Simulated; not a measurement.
# SnIrS3: a trial structure relaxed, part 2 of 3

Where does SnIrS3 go from the start given, cubic perovskite type (Pm-3m, No. 221)?

DFT PBE, scalar-relativistic, plane waves, PAW. Earlier steps stand in the parts before.

## (5) Changed: starting moments, accuracy high, ecutwfc left out

Contents of input.yaml:

```yaml
crystal:
  lattice:
    - [4.9157603195, 0.0, 0.0]
    - [0.0, 4.9157603195, 0.0]
    - [0.0, 0.0, 4.9157603195]
  atoms:
    - { symbol: Sn, position: [0.5, 0.5, 0.5] }
    - { symbol: Ir, position: [0.0, 0.0, 0.0], spin: -2.45 }
    - { symbol: S, position: [0.0, 0.5, 0.5], spin: -0.29 }
    - { symbol: S, position: [0.5, 0.0, 0.5], spin: -0.29 }
    - { symbol: S, position: [0.5, 0.5, 0.0], spin: 0.29 }
kpoints:
  mp_grid: { grid: [8, 8, 8] }
hamiltonian:
  xc: pbe
scf:
  occupations: { method: gaussian, width: 0.1 }
output:
  forces: true
  eigenvalues: true
  stress: true
magnetization:
  spin_polarized: true
accuracy: high
```

On the command line:

```bash
dft run input.yaml --threads 1 --pin off --max-ram 2560MiB --backend cpu --events-out ev --progress --plain --runs-dir out
```

The program printed:

```text
Warning: RAYON_NUM_THREADS=1 ignored (pool sized by the plan → 1); use --threads N
Engine: dft, aarch64-unknown-linux-gnu
Pseudopotentials: kind: paw
Pseudopotential: Sn, paw, valence charge 14, recommended cutoff 420 eV (normal), Sn.paw
Pseudopotential: Ir, paw, valence charge 17, recommended cutoff 420 eV (normal), Ir.paw
Pseudopotential: S, paw, valence charge 6, recommended cutoff 420 eV (normal), S.paw
Functional definition: PBE
  parameter kappa = 0.804
  parameter beta = 0.06672455060314922
  exchange = pbe_x(kappa = kappa, mu = beta*pi^2/3)
  correlation = pbe_c(beta = beta)
Crystal: 5 atoms, lattice volume = 118.788 Å³
Basis set: ecut = 420 eV, 2325 PW (Γ), exchange–correlation on 80×80×80 points (8 copies of the dense FFT grid, shifted against one another)
Bands: 32, of which v1, the nominal top of the filled ones, is band 25 counted from 1 (24 counted from 0)
Symmetry: 16 space group operations
Space group: P4/mmm (ITA 123), of the structure as read, at distance tolerance 4.9e-5 Å
Magnetic group: BNS 123.339 (UNI 999), of the structure as read, at distance tolerance 4.9e-5 Å
k-points: 75 of 512
Non-local potential: Sn, projectors of the file, l = 0: 2, l = 1: 2, l = 2: 2, l = 3: 2
Non-local potential: Ir, projectors of the file, l = 0: 3, l = 1: 2, l = 2: 2, l = 3: 1
Non-local potential: S, projectors of the file, l = 0: 2, l = 1: 2, l = 2: 2
PAW form: soft (Blöchl's): semilocal exchange-correlation on the pseudo side does not see the compensation charge
PAW one-centre angular grid: Sn, 590 points (default); XC on 64 Gauss nodes
PAW one-centre angular grid: Ir, 590 points (default); XC on 64 Gauss nodes
PAW one-centre angular grid: S, 110 points (default); XC on 64 Gauss nodes
Initial density: superposition of atomic densities (chi_scale 0.1, normalization cell, long waves kept (reshape's long-wave potential 0.02 eV rms))
Starting moments: Σ|m| = 3.32 μB on 4 of 5 sites
Initial wavefunctions: pseudopotential atomic-orbital guess
Functional: x = pbe(κ = 0.804, μ = 0.2195149727645171), c = pbe(β = 0.06672455060314922)
SCF iter   1: F=—  HF=-20657.662528 eV  |F-HF|=—  |Δ(HF+E_count)|=         —  Δρ=2.07e-2 (↑2.07e-2 ↓1.62e-2)  dr2=3.04e0  dr2_m=1.16e-1  M=-3.563 μB ∫|m|=3.571 μB  β_m=0.30  ethr=3.10e-3  ⟨swp⟩=6.6  Hψ=21893  notcnv=0  defer=1
Mixer restart at iter 1: flushing history
preconditioner: auto → Kerker (q_TF=auto, 2.354 Å⁻¹)  [metal: Δε(μ)=0.011 eV  Ē_g=7.830 eV  σ=0.100 eV  W_gap=0.06  n_scr=26 (ndim 8)  ℏωp=19.0 eV  f_vac=0.000  D(μ)=8.26/eV (n_scr^D=80)]
spin=Collinear: Kerker preconditioning applied to the charge; magnetization (m = ρ↑ − ρ↓) channel mixes plain (no charge-response kernel on spin).
SCF iter   2: F=—  HF=-20658.277218 eV  |F-HF|=—  |Δ(HF+E_count)|=   6.15e-1  Δρ=1.41e-2 (↑1.41e-2 ↓1.31e-2)  dr2=1.66e0  dr2_m=5.78e-2  M=-3.565 μB ∫|m|=3.568 μB  β_m=0.65  ethr=3.10e-3  ⟨swp⟩=1.8  Hψ=6283  notcnv=0  defer=26
SCF iter   3: F=—  HF=-20658.821886 eV  |F-HF|=—  |Δ(HF+E_count)|=   5.45e-1  Δρ=9.05e-3 (↑9.05e-3 ↓4.27e-3)  dr2=1.13e-1  dr2_m=2.46e-2  M=-3.381 μB ∫|m|=3.395 μB  β_m=0.82  ethr=3.10e-3  ⟨swp⟩=2.5  Hψ=7283  notcnv=0  defer=266
SCF iter   4: F=—  HF=-20658.978356 eV  |F-HF|=—  |Δ(HF+E_count)|=   1.56e-1  Δρ=3.91e-3 (↑3.91e-3 ↓1.12e-3)  dr2=2.14e-2  dr2_m=5.10e-3  M=-3.246 μB ∫|m|=3.267 μB  β_m=0.91  ethr=2.31e-4  ⟨swp⟩=2.0  Hψ=10258  notcnv=0  defer=269
SCF iter   5: F=—  HF=-20658.989494 eV  |F-HF|=—  |Δ(HF+E_count)|=   1.11e-2  Δρ=1.26e-3 (↑1.26e-3 ↓8.02e-4)  dr2=2.29e-3  dr2_m=5.40e-4  M=-3.262 μB ∫|m|=3.283 μB  β_m=0.96  ethr=4.37e-5  ⟨swp⟩=2.9  Hψ=8608  notcnv=0  defer=271
SCF iter   6: F=—  HF=-20658.990892 eV  |F-HF|=—  |Δ(HF+E_count)|=   1.40e-3  Δρ=9.64e-4 (↑9.64e-4 ↓3.40e-4)  dr2=2.20e-3  dr2_m=2.93e-4  M=-3.284 μB ∫|m|=3.306 μB  β_m=0.98  ethr=4.68e-6  ⟨swp⟩=2.0  Hψ=8932  notcnv=0  defer=261
SCF iter   7: F=—  HF=-20658.991306 eV  |F-HF|=—  |Δ(HF+E_count)|=   4.15e-4  Δρ=1.83e-4 (↑1.83e-4 ↓1.58e-4)  dr2=1.42e-4  dr2_m=8.46e-6  M=-3.287 μB ∫|m|=3.310 μB  β_m=0.99  ethr=4.50e-6  ⟨swp⟩=2.0  Hψ=6777  notcnv=0  defer=261
SCF iter   8: F=—  HF=-20658.991396 eV  |F-HF|=—  |Δ(HF+E_count)|=   8.94e-5  Δρ=1.80e-4 (↑1.80e-4 ↓3.85e-5)  dr2=6.33e-5  dr2_m=9.31e-6  M=-3.286 μB ∫|m|=3.308 μB  β_m=0.99  ethr=2.90e-7  ⟨swp⟩=2.6  Hψ=8764  notcnv=0  defer=257
SCF iter   9: F=—  HF=-20658.991394 eV  |F-HF|=—  |Δ(HF+E_count)|=   1.63e-6  Δρ=6.63e-5 (↑6.63e-5 ↓1.99e-5)  dr2=1.78e-5  dr2_m=1.01e-6  M=-3.289 μB ∫|m|=3.311 μB  β_m=1.00  ethr=1.29e-7  ⟨swp⟩=2.1  Hψ=6484  notcnv=0  defer=258
SCF iter  10: F=—  HF=-20658.991396 eV  |F-HF|=—  |Δ(HF+E_count)|=   1.84e-6  Δρ=1.44e-5 (↑1.44e-5 ↓5.03e-6)  dr2=6.75e-7  dr2_m=6.84e-8  M=-3.289 μB ∫|m|=3.311 μB  β_m=1.00  ethr=3.63e-8  ⟨swp⟩=2.0  Hψ=5543  notcnv=0  defer=258
SCF iter  11: F=—  HF=-20658.991396 eV  |F-HF|=—  |Δ(HF+E_count)|=   5.45e-8  Δρ=1.69e-6 (↑1.69e-6 ↓1.46e-6)  dr2=1.35e-8  dr2_m=5.34e-10  M=-3.289 μB ∫|m|=3.311 μB  β_m=1.00  ethr=1.38e-9  ⟨swp⟩=2.0  Hψ=6310  notcnv=0  defer=257
iter 12 met the thresholds in force, and the SCF goes on for the forces or the stress (scf.convergence.dr2_threshold)
SCF iter  12: F=-20658.991396 eV  HF=-20658.991396 eV  |F-HF|=3.50e-9  |Δ(HF+E_count)|=   1.35e-8  Δρ=1.39e-6 (↑1.39e-6 ↓7.13e-7)  dr2=7.59e-9  dr2_m=5.87e-10  M=-3.289 μB ∫|m|=3.311 μB  β_m=1.00  ethr=2.75e-11  ⟨swp⟩=8.0  Hψ=20266  notcnv=0
SCF iter  13: F=—  HF=-20658.991396 eV  |F-HF|=—  |Δ(HF+E_count)|=   1.38e-9  Δρ=1.77e-7 (↑1.75e-7 ↓1.77e-7)  dr2=2.03e-10  dr2_m=2.88e-12  M=-3.289 μB ∫|m|=3.311 μB  β_m=1.00  ethr=1.55e-11  ⟨swp⟩=2.1  Hψ=5799  notcnv=0
SCF iter  14: F=—  HF=-20658.991396 eV  |F-HF|=—  |Δ(HF+E_count)|=  3.46e-10  Δρ=9.64e-8 (↑9.64e-8 ↓9.12e-8)  dr2=9.67e-11  dr2_m=7.56e-13  M=-3.289 μB ∫|m|=3.311 μB  β_m=1.00  ethr=1.00e-12  ⟨swp⟩=2.0  Hψ=5611  notcnv=0
SCF iter  15: F=—  HF=-20658.991396 eV  |F-HF|=—  |Δ(HF+E_count)|=  3.64e-12  Δρ=7.35e-8 (↑7.35e-8 ↓2.76e-8)  dr2=1.54e-11  dr2_m=1.72e-12  M=-3.289 μB ∫|m|=3.311 μB  β_m=1.00  ethr=1.00e-12  ⟨swp⟩=1.5  Hψ=4954  notcnv=0
SCF iter  16: F=-20658.991396 eV  HF=-20658.991396 eV  |F-HF|=1.82e-11  |Δ(HF+E_count)|=  1.46e-11  Δρ=2.20e-8 (↑2.20e-8 ↓1.98e-8)  dr2=4.57e-12  dr2_m=4.56e-14  M=-3.289 μB ∫|m|=3.311 μB  ethr=1.00e-12  ⟨swp⟩=2.9  Hψ=13867  notcnv=0
SCF 1 converged in 16 iterations: F = -20658.991396 eV  dr2 = 4.57e-12
SCF converged after 16 iterations
Magnetization: -3.2886 μB (22.8557 up, 26.1443 down)
Absolute magnetization: 3.3091 μB (∫|ρ↑−ρ↓|, with the PAW one-centre terms)
Spin contamination: 0.0247 ħ² per cell (⟨S²⟩ above its minimum at these occupations)
Per-site moments (μB) at R_I (Å): [(0.004688965578823296, 1.0138755658968752), (-2.185808396249263, 1.4338365758500575), (-0.25926935839301846, 1.0138755658968752), (-0.2592693583930185, 1.0138755658968752), (-0.2592693397950411, 1.0138755658968752)]
Free energy (F): -20658.991396 eV
Harris-Foulkes:  -20658.991396 eV  (|F-HF|=1.82e-11)
Internal energy: -20658.962522 eV  (E = F + TS)
E sigma→0 (E₀):  -20658.976959 eV
Entropy (-TS):   -0.028874 eV (-5.775 meV/atom)
Fermi energy:    7.133889 eV
--- Per-component energies (eV) ---
  E_band       = -469.688829
  E_kinetic    = 1126.185014
  E_local      = -3563.307231  (includes V_loc(G=0)·N_el)
  E_nonlocal   = 131.762451
  E_hartree    = 1546.864441
  E_xc         = -932.828088
  E_vxc        = -646.479334  (∫ρ·V_xc dr)
  E_paw        = -15167.018593  (= ΣΔE_a)
  E_vpaw       = -611.578712  (= ΣTr[D̂ρ^β])
  E_aug_tail   = 0.000058  (compensation charges beyond the density's cutoff)
  E_ewald      = -3800.620574
  E_smearing   = -0.028874  (= −TS)
  E_closure    = 0.000000  (closes the sum)
  Σ components = -20658.991396   (vs F -20658.991396, Δ=0.00e0)
--- Forces (eV/Å), atoms counted from 1 ---
  atom   1  Sn     0.00000000     0.00000000     0.00000000
  atom   2  Ir    -0.00000000     0.00000000     0.00000000
  atom   3  S      0.00000000    -0.00000000     0.00000000
  atom   4  S     -0.00000000    -0.00000000     0.00000000
  atom   5  S      0.00000000    -0.00000000     0.00000000
  max |Σ_I F_I| component: 5.40e-29 eV/Å
--- Stress (GPa, compression-positive) ---
        0.041370       0.000000       0.000000
        0.000000       0.041370       0.000000
        0.000000       0.000000       0.041365
  P = ⅓ Tr σ = 0.0414 GPa (0.414 kbar)
--- Band table (eV; the first three rows and the last of 150) ---
  k-point 0 ↑: bands = ["-83.4832", "-40.2417", "-40.2417", "-40.2417", "-14.5971", "-14.5971", "-14.4068", "-14.4068", "-14.4068", "-6.7995", "-3.8735", "-3.8735", "1.8026", "1.8026", "1.8026", "4.0863", "6.3186", "6.3186", "6.3186", "6.3267", "6.3267", "6.3267", "6.6387", "6.6387", "6.9231", "6.9231", "6.9231", "7.3278", "13.6086", "13.6086", "13.6086", "14.7951"]
  k-point 1 ↑: bands = ["-83.4832", "-40.2418", "-40.2417", "-40.2417", "-14.5971", "-14.5930", "-14.4071", "-14.4071", "-14.4068", "-6.7404", "-4.0215", "-3.8692", "1.6919", "1.8329", "1.8329", "4.4764", "5.8916", "5.9915", "6.1490", "6.1490", "6.2412", "6.2412", "6.6722", "6.9279", "6.9682", "7.1354", "7.1354", "7.9326", "13.6080", "13.7100", "13.7100", "14.2100"]
  k-point 2 ↑: bands = ["-83.4832", "-40.2418", "-40.2417", "-40.2417", "-14.5970", "-14.5832", "-14.4077", "-14.4077", "-14.4068", "-6.5719", "-4.3952", "-3.8590", "1.5555", "1.9098", "1.9098", "4.7281", "5.6080", "5.8771", "5.8771", "6.0675", "6.0675", "6.0957", "6.7621", "6.9396", "7.3361", "7.4871", "7.4871", "8.8665", "13.0420", "13.6065", "13.8650", "13.8650"]
  k-point 74 ↓: bands = ["-84.5059", "-41.5379", "-41.5379", "-41.5379", "-14.5515", "-14.5515", "-14.4079", "-14.4079", "-14.4079", "-5.2628", "-5.2628", "-5.2628", "-2.5757", "3.6659", "3.6659", "3.6659", "5.4642", "5.4642", "5.4642", "5.7832", "5.7832", "5.9571", "5.9571", "6.2603", "7.1232", "7.1232", "7.1232", "10.1885", "10.1885", "10.1885", "13.4337", "14.8667"]
```

Run time: 68 s. Hardware: 1 thread of Arm Neoverse V1, shared host; peak memory 0.69 GiB.

| run | ending | energy change | pressure (GPa) | gap (eV) | abs. moment (μB) | force (eV/Å) | cycles | time |
| --- | --- | --- | --- | --- | --- | --- | --- | --- |
| step 4 | converged | 0 | 0.0 | 0.00 | 3.31 | 0.00 | - | 50 s |
| variant | converged | 0.0 meV/atom | 0.0 | 0.00 | 3.31 | 0.00 | 16 | 68 s |

The changed input (spin start and accuracy level) leaves the energy the same to the digits printed.

## (6) Reference for the rattle test

Contents of input.yaml:

```yaml
crystal:
  lattice:
    - [4.9157603195, 0.0, 0.0]
    - [0.0, 4.9157603195, 0.0]
    - [0.0, 0.0, 4.9157603195]
  atoms:
    - { symbol: Sn, position: [0.5, 0.5, 0.5] }
    - { symbol: Ir, position: [0.0, 0.0, 0.0], spin: 2.4 }
    - { symbol: S, position: [0.0, 0.5, 0.5], spin: 0.29 }
    - { symbol: S, position: [0.5, 0.0, 0.5], spin: 0.29 }
    - { symbol: S, position: [0.5, 0.5, 0.0], spin: 0.29 }
basis:
  ecutwfc: 420
kpoints:
  mp_grid: { grid: [6, 6, 6] }
hamiltonian:
  xc: pbe
scf:
  occupations: { method: gaussian, width: 0.1 }
output:
  forces: true
  stress: true
  eigenvalues: true
  populations: true
magnetization:
  spin_polarized: true
```

On the command line:

```bash
dft run input.yaml --threads 1 --pin off --max-ram 2560MiB --backend cpu --events-out ev --progress --plain --runs-dir out
```

The program printed, cut to the lines that bear on the results:

```text
Warning: RAYON_NUM_THREADS=1 ignored (pool sized by the plan → 1); use --threads N
[...]
Pseudopotentials: kind: paw
Pseudopotential: Sn, paw, valence charge 14, recommended cutoff 420 eV (normal), Sn.paw
Pseudopotential: Ir, paw, valence charge 17, recommended cutoff 420 eV (normal), Ir.paw
Pseudopotential: S, paw, valence charge 6, recommended cutoff 420 eV (normal), S.paw
Functional definition: PBE
[...]
Crystal: 5 atoms, lattice volume = 118.788 Å³
[...]
        0.199382       0.000000       0.000000
        0.000000       0.199382       0.000000
        0.000000       0.000000       0.199382
  P = ⅓ Tr σ = 0.1994 GPa (1.994 kbar)
--- Band table (eV; the first three rows and the last of 40) ---
[...]
--- Löwdin populations: 5 sites ---
  site symbol       q [e]    m [muB]
     0     Sn     13.1721    -0.0152
     1     Ir     16.4624     2.2771
     2      S      6.3606     0.3902
     3      S      6.3606     0.3902
     4      S      6.3606     0.3902
  spilling = 0.005788 (of n_electrons = 49.000000)
```

Wall time 17 s (1 thread of Arm Neoverse V1, shared host); peak memory 0.45 GiB.

Per atom:

| atom | moment in the atom's sphere (μB) | Löwdin electrons |
| --- | --- | --- |
| Sn1 | 0.00 | 13.17 |
| Ir2 | 2.23 | 16.46 |
| S3 | 0.28 | 6.36 |
| S4 | 0.28 | 6.36 |
| S5 | 0.28 | 6.36 |

The Löwdin counts miss 0.28 of the 49 electrons, which the atomic orbitals do not span, so they are no charges.

(Continued in part 3 of 3.)
